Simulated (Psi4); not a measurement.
**CHBr2F (dibromofluoromethane) at CCSD/6-31G(d) (spherical functions)**

What is the energy change on altering one bond length of CHBr2F (dibromofluoromethane) at CCSD/6-31G* (spherical functions)? 

The calculation is run with Psi4 1.11.

2 further runs of the same task are left out: 2 set aside as unsound or not needed.

### 1 The system as given

CHBr2F has 5 atoms, charge 0, and is taken as a singlet. As SMILES, `FC(Br)Br`. Geometry: relaxed at PBE0-D4/def2-TZVP.

Bond lengths: F1–C2 1.338 Å, C2–Br3 1.927 Å, C2–Br4 1.927 Å, C2–H5 1.087 Å. Angles: F1–C2–Br3 109.7°, F1–C2–Br4 109.7°, Br3–C2–Br4 112.1°, F1–C2–H5 110.1°, Br3–C2–H5 107.6°, Br4–C2–H5 107.6°.

### 2 A single-point energy at CCSD/6-31G(d) (spherical functions)

Input file chbr2f.xyz:

```xyz
5
CHBr2F
F     -0.600920    -0.184840     1.263390
C     -0.045380     0.120690     0.085480
Br     1.772910    -0.516240     0.041810
Br    -1.107080    -0.618300    -1.342960
H     -0.019530     1.198700    -0.047720
```

Input file chbr2f.py:

```python
import psi4

psi4.set_memory(2200000000)
psi4.set_num_threads(1)
psi4.core.set_output_file('psi4.out', False)

with open('chbr2f.xyz') as f:
    atoms = ''.join(f.readlines()[2:])
mol = psi4.geometry('0 1\n' + atoms + 'symmetry c1')

psi4.set_options({
    'basis': '6-31G*',
    'puream': True,
    'e_convergence': 1e-09,
    'd_convergence': 1e-08,
    'scf_type': 'pk',
    'num_frozen_docc': 20,
})

e_tot = psi4.energy("ccsd", molecule=mol)
print('E =', round(e_tot, 9))
```

Started as:

```console
$ python chbr2f.py
```

psi4.out:

```text
[...]
  Running in c1 symmetry.
[...]
  Nuclear repulsion =  483.601908920114113
[...]
  Multiplicity = 1
[...]
  Nalpha       = 43
  Nbeta        = 43
[...]
    Number of basis functions: 94
[...]
   @RHF iter   1: -5281.61362062961416   -3.27505e+00   1.72808e-02 ADIIS/DIIS
[...]
   @RHF iter  12: -5282.06138843445842   -8.18545e-12   4.68879e-09 DIIS
[...]
    Orbital Energies [Eh]
    ---------------------
    Doubly Occupied:
       1A   -490.040035     2A   -490.040030     3A    -65.219162
       4A    -65.219156     5A    -58.577948     6A    -58.577946
       7A    -58.576181     8A    -58.576180     9A    -58.576152
      10A    -58.576152    11A    -26.343024    12A    -11.449970
      13A     -9.878485    14A     -9.878480    15A     -7.491805
      16A     -7.491802    17A     -7.481995    18A     -7.481992
      19A     -7.481887    20A     -7.481885    21A     -3.212377
      22A     -3.212367    23A     -3.207984    24A     -3.207981
      25A     -3.207910    26A     -3.207900    27A     -3.197219
      28A     -3.197218    29A     -3.197214    30A     -3.197214
      31A     -1.667192    32A     -1.123220    33A     -1.032816
      34A     -0.901841    35A     -0.773871    36A     -0.731762
[...]
  @RHF Final Energy: -5282.06138843445842
   => Energetics <=
    Nuclear Repulsion Energy =            483.6019089201141128
    One-Electron Energy =               -8318.7868765120838361
    Two-Electron Energy =                2553.1235791575113581
    Total Energy =                      -5282.0613884344584221
[...]
 Multipole Moments:
 ------------------------------------------------------------------------------------
     Multipole            Electronic (a.u.)      Nuclear  (a.u.)        Total (a.u.)
 ------------------------------------------------------------------------------------
 L = 1.  Multiply by 2.5417464519 to convert [e a0] to [Debye]
 Dipole X            :          1.5223681           -1.4596816            0.0626865
 Dipole Y            :         -2.3082770            2.8311888            0.5229119
 Dipole Z            :         -2.9960561            2.8271275           -0.1689285
 Magnitude           :                                                    0.5530852
[...]
      * MP2 total energy                      = -5282.866088119641972
[...]
      * CCSD total energy                     = -5282.871350585202890
```

The script printed:

```text
E = -5282.871350585
```

It took 25 s on 1 thread of AMD EPYC 9R45 (Zen 5), shared host; peak memory 0.59 GiB.

### 3 The distorted shape

Input file chbr2f.in:

```
memory 2.2 GB

molecule mol {
  0 1
  F      0.248441     0.406353     2.406143
  C      0.803981     0.711883     1.228233
  Br     2.622271     0.074953     1.184563
  Br    -1.107080    -0.618300    -1.342960
  H      0.829831     1.789893     1.095033
  units angstrom
  symmetry c1
}

set puream true
set e_convergence 1e-09
set d_convergence 1e-08
set scf_type pk
set num_frozen_docc 20

e_tot, wfn = energy('ccsd/6-31G*', return_wfn=True)
```

Started as:

```console
$ psi4 chbr2f.in chbr2f.out -n 1
```

chbr2f.out:

```text
[...]
  Running in c1 symmetry.
[...]
  Nuclear repulsion =  373.215254142651020
[...]
  Multiplicity = 1
[...]
  Nalpha       = 43
  Nbeta        = 43
[...]
    Number of basis functions: 94
[...]
   @RHF iter   1: -5281.27361453202775   -3.55225e+00   1.79030e-02 DIIS/ADIIS
[...]
   @RHF iter  18: -5281.90553085814645    6.36646e-12   4.76707e-09 DIIS
[...]
    Orbital Energies [Eh]
    ---------------------
    Doubly Occupied:
       1A   -490.111594     2A   -489.969788     3A    -65.289992
       4A    -65.146468     5A    -58.648919     6A    -58.647007
       7A    -58.646766     8A    -58.505411     9A    -58.503768
      10A    -58.503767    11A    -26.427823    12A    -11.545420
      13A     -9.948759    14A     -9.802555    15A     -7.562357
      16A     -7.552215    17A     -7.551021    18A     -7.414217
      19A     -7.406479    20A     -7.406473    21A     -3.283254
      22A     -3.279187    23A     -3.277727    24A     -3.266582
      25A     -3.266546    26A     -3.134510    27A     -3.131543
      28A     -3.131536    29A     -3.122623    30A     -3.122623
      31A     -1.736456    32A     -1.146952    33A     -0.979336
      34A     -0.915138    35A     -0.834119    36A     -0.786749
[...]
  @RHF Final Energy: -5281.90553085814645
   => Energetics <=
    Nuclear Repulsion Energy =            373.2152541426510197
    One-Electron Energy =               -8097.3290711247091167
    Two-Electron Energy =                2442.2082861239114209
    Total Energy =                      -5281.9055308581464487
[...]
 Multipole Moments:
 ------------------------------------------------------------------------------------
     Multipole            Electronic (a.u.)      Nuclear  (a.u.)        Total (a.u.)
 ------------------------------------------------------------------------------------
 L = 1.  Multiply by 2.5417464519 to convert [e a0] to [Debye]
 Dipole X            :          2.2476363           -0.2550986            1.9925377
 Dipole Y            :         -2.3231632            3.6696322            1.3464690
 Dipole Z            :         -2.6156674            4.4478058            1.8321384
 Magnitude           :                                                    3.0232295
[...]
      * MP2 total energy                      = -5282.741938470549030
[...]
      * CCSD total energy                     = -5282.753103221313722
[...]
```

Run time: 39 s. Hardware: 1 thread of AMD EPYC 9R45 (Zen 5), shared host; peak memory 0.59 GiB.

### 4 What came out

At CCSD/6-31G* (spherical functions), 20 core orbitals frozen:

| quantity | value |
| --- | --- |
| first shape: total energy | -5282.87135 Eh |
| first shape: HOMO energy (Hartree–Fock orbitals) | -11.32 eV |
| first shape: LUMO energy (Hartree–Fock orbitals) | 2.51 eV |
| first shape: HOMO–LUMO gap (Hartree–Fock orbitals) | 13.83 eV |
| first shape: correlation energy (20 core orbitals frozen) | -810.0 mEh |
| first shape: T1 diagnostic | 0.008 |
| distorted shape: total energy | -5282.75310 Eh |
| distorted shape: HOMO energy (Hartree–Fock orbitals) | -9.15 eV |
| distorted shape: LUMO energy (Hartree–Fock orbitals) | -3.00 eV |
| distorted shape: HOMO–LUMO gap (Hartree–Fock orbitals) | 6.15 eV |
| distorted shape: correlation energy (20 core orbitals frozen) | -847.6 mEh |
| distorted shape: T1 diagnostic | 0.039 |
| energy change with the C2–Br4 bond stretched from 1.927 to 3.469 Å | 3.218 eV |

One bond (distorted shape) is far stretched, which a spin-restricted single reference describes badly; a broken-symmetry solution may lie lower. With the C2–Br4 bond stretched from 1.927 to 3.469 Å the energy rises by 3.22 eV (310 kJ/mol). The first shape isn't relaxed at this level, so the change isn't measured from a minimum. A restricted reference can't describe the breaking bond well at this length. The T1 diagnostic (distorted shape) of 0.039 is above the customary mark for such species, so a single reference may not serve.
